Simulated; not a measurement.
# Si3N2: one candidate structure, part 2 of 2

Aim: relax Si3N2 from this start, Ni3S2 type (R32, No. 155), and see where it ends.

DFT PBE, scalar-relativistic, plane waves, PAW.

## (4) Full relaxation

input.yaml

```yaml
crystal:
  lattice:
    - [2.6370004512, 1.5224729203, 2.767159535]
    - [-2.6370004512, 1.5224729203, 2.767159535]
    - [0.0, -3.0449458407, 2.767159535]
  atoms:
    - { symbol: Si, position: [0.5, 0.1731204939, 0.8268795061] }
    - { symbol: Si, position: [0.8268795061, 0.5, 0.1731204939] }
    - { symbol: Si, position: [0.1731204939, 0.8268795061, 0.5] }
    - { symbol: "N", position: [0.1668701059, 0.1668701059, 0.1668701059] }
    - { symbol: "N", position: [0.8331298941, 0.8331298941, 0.8331298941] }
basis:
  ecutwfc: 420
kpoints:
  mp_grid: { grid: [12, 12, 12] }
hamiltonian:
  xc: pbe
scf:
  occupations: { method: gaussian, width: 0.1 }
output:
  forces: true
  stress: true
  eigenvalues: true
relax:
  adjacent_minimum: "off"
  f_tol: 0.01
  max_steps: 80
  cell: { stress_tol: 0.05 }
```

Run with:

```console
$ dft run input.yaml --threads 1 --pin off --max-ram 2560MiB --backend cpu --events-out ev --progress --plain --runs-dir out
```

The program printed:

```text
Warning: RAYON_NUM_THREADS=1 ignored (pool sized by the plan → 1); use --threads N
Engine: dft, x86_64-unknown-linux-gnu
Pseudopotentials: kind: paw
Pseudopotential: Si, paw, valence charge 4, recommended cutoff 420 eV (normal), Si.paw
Pseudopotential: N, paw, valence charge 5, recommended cutoff 420 eV (normal), N.paw
Functional definition: PBE
  parameter kappa = 0.804
  parameter beta = 0.06672455060314922
  exchange = pbe_x(kappa = kappa, mu = beta*pi^2/3)
  correlation = pbe_c(beta = beta)
Crystal: 5 atoms, lattice volume = 66.657 Å³
Basis set: ecut = 420 eV, 1299 PW (Γ), exchange–correlation on 60×60×60 points (8 copies of the dense FFT grid, shifted against one another)
Bands: 16, of which v1, the nominal top of the filled ones, is band 11 counted from 1 (10 counted from 0)
Symmetry: 6 space group operations
Space group: R32 (ITA 155), of the structure as read, at distance tolerance 4.1e-5 Å
k-points: 189 of 1728 (time reversal used)
Non-local potential: Si, projectors of the file, l = 0: 2, l = 1: 2, l = 2: 2
Non-local potential: N, projectors of the file, l = 0: 2, l = 1: 2, l = 2: 1
PAW form: soft (Blöchl's): semilocal exchange-correlation on the pseudo side does not see the compensation charge
PAW one-centre angular grid: Si, 110 points (default); XC on 64 Gauss nodes
PAW one-centre angular grid: N, 110 points (default); XC on 64 Gauss nodes
Initial density: superposition of atomic densities (neutral atoms: chi_scale 0, normalization atom), corrected by the library's trained network
Initial wavefunctions: pseudopotential atomic-orbital guess
Functional: x = pbe(κ = 0.804, μ = 0.2195149727645171), c = pbe(β = 0.06672455060314922)
SCF iter   1: F=—  HF=-2674.793449 eV  |F-HF|=—  |Δ(HF+E_count)|=         —  Δρ=7.93e-3  dr2=3.60e-2  ethr=1.77e-3  ⟨swp⟩=5.9  Hψ=18963  notcnv=0
preconditioner: auto → Kerker (q_TF=auto, 2.268 Å⁻¹)  [metal: Δε(μ)=0.005 eV  Ē_g=10.629 eV  σ=0.100 eV  W_gap=0.03  n_scr=12 (ndim 8)  ℏωp=21.3 eV  f_vac=0.000  D(μ)=0.89/eV (n_scr^D=0)]
SCF iter   2: F=—  HF=-2674.786028 eV  |F-HF|=—  |Δ(HF+E_count)|=   7.42e-3  Δρ=3.69e-3  dr2=5.91e-3  ethr=1.64e-4  ⟨swp⟩=2.0  Hψ=6243  notcnv=0  defer=1
SCF iter   3: F=—  HF=-2674.784839 eV  |F-HF|=—  |Δ(HF+E_count)|=   1.19e-3  Δρ=1.27e-3  dr2=1.02e-3  ethr=2.69e-5  ⟨swp⟩=1.0  Hψ=2889  notcnv=0  defer=1
SCF iter   4: F=—  HF=-2674.784591 eV  |F-HF|=—  |Δ(HF+E_count)|=   2.48e-4  Δρ=2.64e-4  dr2=3.43e-5  ethr=4.62e-6  ⟨swp⟩=2.2  Hψ=4975  notcnv=0  defer=1
SCF iter   5: F=—  HF=-2674.784654 eV  |F-HF|=—  |Δ(HF+E_count)|=   6.26e-5  Δρ=4.38e-5  dr2=1.12e-6  ethr=1.56e-7  ⟨swp⟩=2.0  Hψ=4960  notcnv=0  defer=1
SCF iter   6: F=-2674.784654 eV  HF=-2674.784654 eV  |F-HF|=5.39e-8  |Δ(HF+E_count)|=   7.28e-7  Δρ=1.15e-5  dr2=8.64e-8  ethr=4.55e-10  ⟨swp⟩=8.9  Hψ=16296  notcnv=0
SCF 1 converged in 6 iterations: F = -2674.784654 eV  dr2 = 8.64e-8
relax step   1: F+E_penalty+E_count = -2674.78465445 eV  Δ(F+E_penalty+E_count) = +0.000e0 eV  max|allowed force component| = 8.426e-3 eV/Å  Δτ_max = 0.0000 Å  P = -0.032 GPa  Ω = 66.657 Å³  (6 SCF iters, dr2 threshold 1.00e-7 eV, accepted)
Crystal: 5 atoms, lattice volume = 66.683 Å³
Basis set: ecut = 420 eV, 1311 PW (Γ), exchange–correlation on 60×60×60 points (8 copies of the dense FFT grid, shifted against one another)
Initial density: handed on by an earlier stage of this run
Initial wavefunctions: those handed on with the density
iter 1 solved again at ethr=1.04e-7 eV; its pass at ethr=3.10e-3 eV (dr2=2.28e-5 eV) is discarded
SCF iter   1: F=—  HF=-2674.784534 eV  |F-HF|=—  |Δ(HF+E_count)|=         —  Δρ=2.20e-4  dr2=2.68e-5  ethr=1.04e-7  ⟨swp⟩=2.6  Hψ=18771  notcnv=0
preconditioner: auto → Kerker (q_TF=auto, 2.268 Å⁻¹)  [metal: Δε(μ)=0.009 eV  Ē_g=10.588 eV  σ=0.100 eV  W_gap=0.05  n_scr=12 (ndim 8)  ℏωp=21.3 eV  f_vac=0.000  D(μ)=0.89/eV (n_scr^D=0)]
SCF iter   2: F=—  HF=-2674.784583 eV  |F-HF|=—  |Δ(HF+E_count)|=   4.97e-5  Δρ=1.18e-4  dr2=7.92e-6  ethr=1.04e-7  ⟨swp⟩=1.9  Hψ=4194  notcnv=0
SCF iter   3: F=—  HF=-2674.784580 eV  |F-HF|=—  |Δ(HF+E_count)|=   3.01e-6  Δρ=2.50e-5  dr2=3.39e-7  ethr=3.60e-8  ⟨swp⟩=2.9  Hψ=5492  notcnv=0
SCF iter   4: F=—  HF=-2674.784580 eV  |F-HF|=—  |Δ(HF+E_count)|=   3.11e-8  Δρ=9.19e-6  dr2=4.36e-8  ethr=1.54e-9  ⟨swp⟩=2.2  Hψ=4844  notcnv=0
SCF iter   5: F=-2674.784580 eV  HF=-2674.784580 eV  |F-HF|=8.82e-10  |Δ(HF+E_count)|=   1.08e-9  Δρ=1.84e-6  dr2=1.94e-9  ethr=4.55e-11  ⟨swp⟩=4.1  Hψ=10056  notcnv=0
SCF 2 converged in 5 iterations: F = -2674.784580 eV  dr2 = 1.94e-9
relax step   2: F+E_penalty+E_count = -2674.78458042 eV  Δ(F+E_penalty+E_count) = +7.403e-5 eV  max|allowed force component| = 1.719e-2 eV/Å  Δτ_max = 0.0027 Å  P = -0.053 GPa  Ω = 66.683 Å³  energy of the carried Pulay correction = -4.627e-5 eV  (5 SCF iters, dr2 threshold 1.00e-8 eV, rejected (line search))
Crystal: 5 atoms, lattice volume = 66.667 Å³
iter 1 solved again at ethr=5.36e-8 eV; its pass at ethr=3.10e-3 eV (dr2=1.18e-5 eV) is discarded
SCF iter   1: F=—  HF=-2674.784596 eV  |F-HF|=—  |Δ(HF+E_count)|=         —  Δρ=1.61e-4  dr2=1.39e-5  ethr=5.36e-8  ⟨swp⟩=2.5  Hψ=18653  notcnv=0
preconditioner: auto → Kerker (q_TF=auto, 2.268 Å⁻¹)  [metal: Δε(μ)=0.000 eV  Ē_g=10.590 eV  σ=0.100 eV  W_gap=0.00  n_scr=12 (ndim 8)  ℏωp=21.3 eV  f_vac=0.000  D(μ)=0.89/eV (n_scr^D=0)]
SCF iter   2: F=—  HF=-2674.784647 eV  |F-HF|=—  |Δ(HF+E_count)|=   5.16e-5  Δρ=8.67e-5  dr2=4.22e-6  ethr=5.36e-8  ⟨swp⟩=1.8  Hψ=4089  notcnv=0
SCF iter   3: F=—  HF=-2674.784646 eV  |F-HF|=—  |Δ(HF+E_count)|=   1.23e-6  Δρ=1.47e-5  dr2=1.03e-7  ethr=1.92e-8  ⟨swp⟩=2.8  Hψ=5406  notcnv=0
SCF iter   4: F=—  HF=-2674.784646 eV  |F-HF|=—  |Δ(HF+E_count)|=   3.92e-7  Δρ=7.59e-6  dr2=3.57e-8  ethr=4.68e-10  ⟨swp⟩=2.0  Hψ=4913  notcnv=0
SCF iter   5: F=—  HF=-2674.784646 eV  |F-HF|=—  |Δ(HF+E_count)|=   6.19e-9  Δρ=1.43e-6  dr2=9.50e-10  ethr=1.62e-10  ⟨swp⟩=2.6  Hψ=5276  notcnv=0
SCF iter   6: F=—  HF=-2674.784646 eV  |F-HF|=—  |Δ(HF+E_count)|=  7.38e-10  Δρ=2.75e-7  dr2=5.16e-11  ethr=4.32e-12  ⟨swp⟩=2.7  Hψ=5274  notcnv=0
SCF iter   7: F=-2674.784646 eV  HF=-2674.784646 eV  |F-HF|=1.82e-12  |Δ(HF+E_count)|=  2.96e-11  Δρ=5.63e-8  dr2=2.10e-12  ethr=1.00e-12  ⟨swp⟩=4.0  Hψ=9783  notcnv=0
SCF 3 converged in 7 iterations: F = -2674.784646 eV  dr2 = 2.10e-12
relax step   3: F+E_penalty+E_count = -2674.78464584 eV  Δ(F+E_penalty+E_count) = +8.605e-6 eV  max|allowed force component| = 4.991e-3 eV/Å  Δτ_max = 0.0007 Å  P = -0.029 GPa  Ω = 66.667 Å³  energy of the carried Pulay correction = -1.730e-5 eV  (7 SCF iters, accepted)
Initial wavefunctions: pseudopotential atomic-orbital guess (no wavefunctions were taken with the density)
iter 1 solved again at ethr=3.89e-7 eV; its pass at ethr=3.10e-3 eV (dr2=8.55e-5 eV) is discarded
SCF iter   1: F=—  HF=-2674.784606 eV  |F-HF|=—  |Δ(HF+E_count)|=         —  Δρ=2.03e-6  dr2=1.82e-9  ethr=3.89e-7  ⟨swp⟩=3.0  Hψ=26624  notcnv=0
eigensolver tolerance schedule: the retry pair's looser diagonalisation over-reported the residual by 46949.33 of it (diagonalisation noise at an unbounded share of the residual, at the tolerance the schedule requests for it); recorded, not acted on — ethr = c·dr2/N_el stays at c = 1.0e-1
SCF iter   2: F=—  HF=-2674.784660 eV  |F-HF|=—  |Δ(HF+E_count)|=   5.41e-5  Δρ=1.64e-6  dr2=1.44e-9  ethr=8.28e-12  ⟨swp⟩=3.3  Hψ=7159  notcnv=0
SCF iter   3: F=—  HF=-2674.784660 eV  |F-HF|=—  |Δ(HF+E_count)|=  2.30e-10  Δρ=9.01e-7  dr2=3.57e-10  ethr=6.55e-12  ⟨swp⟩=1.6  Hψ=3879  notcnv=0
SCF iter   4: F=-2674.784660 eV  HF=-2674.784660 eV  |F-HF|=1.82e-12  |Δ(HF+E_count)|=  1.18e-11  Δρ=2.73e-7  dr2=2.65e-11  ethr=1.00e-12  ⟨swp⟩=3.5  Hψ=13422  notcnv=0
SCF 4 converged in 4 iterations: F = -2674.784660 eV  dr2 = 2.65e-11
relax step   4: F+E_penalty+E_count = -2674.78466001 eV  Δ(F+E_penalty+E_count) = -1.417e-5 eV  max|allowed force component| = 4.993e-3 eV/Å  Δτ_max = 0.0000 Å  P = -0.028 GPa  Ω = 66.667 Å³  stress off target by 4.65e-2 GPa  SCF on the basis re-selected at this cell (its energy is not comparable with the rows above)  (4 SCF iters)
basis re-selected at this cell: Δ(F+E_penalty+E_count) = -1.417e-5 eV, ΔP = +0.000 GPa vs the last step (what re-selecting the basis moved, of the pressure what is left beyond the Pulay correction that the steps carried, after the strain that the cell walked since its last selection, with what the two solves' SCF thresholds leave and, on support functions, any second-order correction that the steps lacked; it is no measure of the basis error at this ecutwfc). This SCF's stress stands 4.65e-2 GPa from its target on what of the cell is left free (relax.cell.stress_tol is 5.00e-2 GPa) and its largest allowed force component is 4.99e-3 eV/Å (relax.f_tol is 1.00e-2 eV/Å): within both
SCF converged after 4 iterations
Free energy (F): -2674.784660 eV
Harris-Foulkes:  -2674.784660 eV  (|F-HF|=1.82e-12)
Internal energy: -2674.780192 eV  (E = F + TS)
E sigma→0 (E₀):  -2674.782426 eV
Entropy (-TS):   -0.004468 eV (-0.894 meV/atom)
Fermi energy:    7.900122 eV
--- Per-component energies (eV) ---
  E_band       = 20.852777
  E_kinetic    = 388.524780
  E_local      = -601.223071  (includes V_loc(G=0)·N_el)
  E_nonlocal   = 166.945264
  E_hartree    = 202.752223
  E_xc         = -286.218396
  E_vxc        = -293.712797  (∫ρ·V_xc dr)
  E_paw        = -1792.221977  (= ΣΔE_a)
  E_vpaw       = -45.185990  (= ΣTr[D̂ρ^β])
  E_aug_tail   = 0.000214  (compensation charges beyond the density's cutoff)
  E_ewald      = -753.339229
  E_smearing   = -0.004468  (= −TS)
  E_closure    = 0.000000  (closes the sum)
  Σ components = -2674.784660   (vs F -2674.784660, Δ=0.00e0)
--- Forces (eV/Å), atoms counted from 1 ---
  atom   1  Si     0.00249649    -0.00432404    -0.00000000
  atom   2  Si     0.00249649     0.00432404     0.00000000
  atom   3  Si    -0.00499298     0.00000000     0.00000000
  atom   4  N      0.00000000    -0.00000000     0.00086547
  atom   5  N     -0.00000000     0.00000000    -0.00086547
  max |Σ_I F_I| component: 2.22e-16 eV/Å
--- Stress (GPa, compression-positive) ---
       -0.046502       0.000000       0.000000
        0.000000      -0.046502      -0.000000
        0.000000      -0.000000       0.008247
  P = ⅓ Tr σ = -0.0283 GPa (-0.283 kbar)
--- Band table (eV; the first three rows and the last of 189) ---
  k-point 0: bands = ["-9.7191", "-7.3746", "-0.3270", "-0.3270", "1.6246", "1.6246", "1.6833", "4.6092", "5.4120", "6.9610", "6.9610", "9.6999", "9.6999", "11.5689", "13.3906", "13.3906"]
  k-point 1: bands = ["-9.6875", "-7.4073", "-0.4771", "-0.2501", "1.1615", "1.6667", "2.2971", "4.4795", "5.4352", "6.8693", "7.0513", "9.2281", "9.9739", "11.6406", "13.0984", "13.5854"]
  k-point 2: bands = ["-9.5954", "-7.5032", "-0.7298", "-0.2155", "0.9157", "1.7816", "2.9638", "4.2038", "5.4570", "6.7864", "7.0573", "8.6806", "10.1935", "11.6526", "13.1167", "13.7244"]
  k-point 188: bands = ["-8.7633", "-7.7879", "-1.1421", "-1.1421", "0.7266", "1.1723", "1.1723", "3.0685", "6.5111", "7.3917", "7.3917", "10.1137", "11.6837", "11.6837", "14.1121", "15.5259"]
--- Relaxed structure (3 steps of the walk, 2 accepted, 1 SCFs on fresh bases) ---
  F+E_penalty+E_count = -2674.78466001 eV   max|allowed force component| = 4.993e-3 eV/Å   (the final SCF, on the basis selected at the relaxed cell)
  cell:  # Å, volume = 66.6665 Å³
    - [2.637024267923873, 1.522486670928755, 2.767509174298411]
    - [-2.637024267923873, 1.522486670928755, 2.767509174298411]
    - [1.4881903099451424e-20, -3.0449733419075167, 2.7675091742709013]
  atoms:
    - { symbol: Si, position: [0.5, 0.17307268521859298, 0.8269273147814074] }
    - { symbol: Si, position: [0.8269273147814072, 0.5000000000000001, 0.1730726852185931] }
    - { symbol: Si, position: [0.17307268521859298, 0.8269273147814071, 0.5] }
    - { symbol: N, position: [0.16678124363785612, 0.16678124363785612, 0.16678124363785615] }
    - { symbol: N, position: [0.8332187563621439, 0.8332187563621439, 0.833218756362144] }
```

Run time: 85 s. Hardware: 1 thread of Intel Xeon Platinum 8375C at 2.90GHz (Ice Lake), shared host; peak memory 0.58 GiB.

Relaxation path:

| step | energy from step 1 (eV/cell) | largest force component (eV/Å) | pressure (GPa) | volume (Å³) |
| --- | --- | --- | --- | --- |
| 1 | 0.0000 | 0.0084 | -0.03 | 66.66 |
| 2 | 0.0001 | 0.0172 | -0.05 | 66.68 |
| 3 | 0.0000 | 0.0050 | -0.03 | 66.67 |
| 4 | 0.0000 | 0.0050 | -0.03 | 66.67 |

Step 1 is the start. Step 4 repeats the geometry before it on a plane-wave basis chosen anew for that cell, so its energy need not be comparable with the rows above. Step 2 was tried and not accepted.

Lengths and angles in the start's conventional setting:

|  | before | after | change |
| --- | --- | --- | --- |
| a (Å) | 5.274 | 5.274 | 0.0 % |
| b (Å) | 5.274 | 5.274 | 0.0 % |
| c (Å) | 8.301 | 8.303 | 0.0 % |
| volume (Å³/atom) | 13.33 | 13.33 | 0.0 % |
| shortest distance (Å) | 1.775 | 1.775 | 0.0 % |
| space group (0.01 Å) | R32 | R32 | same |

The run keeps the 6 symmetry operations of the start, so it could not have lowered the symmetry.

## (5) Results

This closing draws on all 2 parts. Changes of volume or cell count from the first structure of part 1.

Formation energies count from the elements, computed with the same settings in runs not shown here.

| quantity | value |
| --- | --- |
| cell (conventional) | a = 5.274 Å, b = 5.274 Å, c = 8.303 Å, α = 90.00°, β = 90.00°, γ = 120.00° |
| space group | R32 (No. 155) |
| volume | 13.33 Å³/atom |
| gap on the mesh | none (metal) |
| formation energy from the elements | +0.134 eV/atom |

**Reading.** The space group stayed R32, and from the first guess the volume went from 11.06 to 13.33 Å³/atom. The formation energy of +0.13 eV/atom is positive, so the elements lie lower than this structure; another structure of the compound can lie lower. Spin polarisation is off in the runs that give these values; a magnetic solution could lie lower.
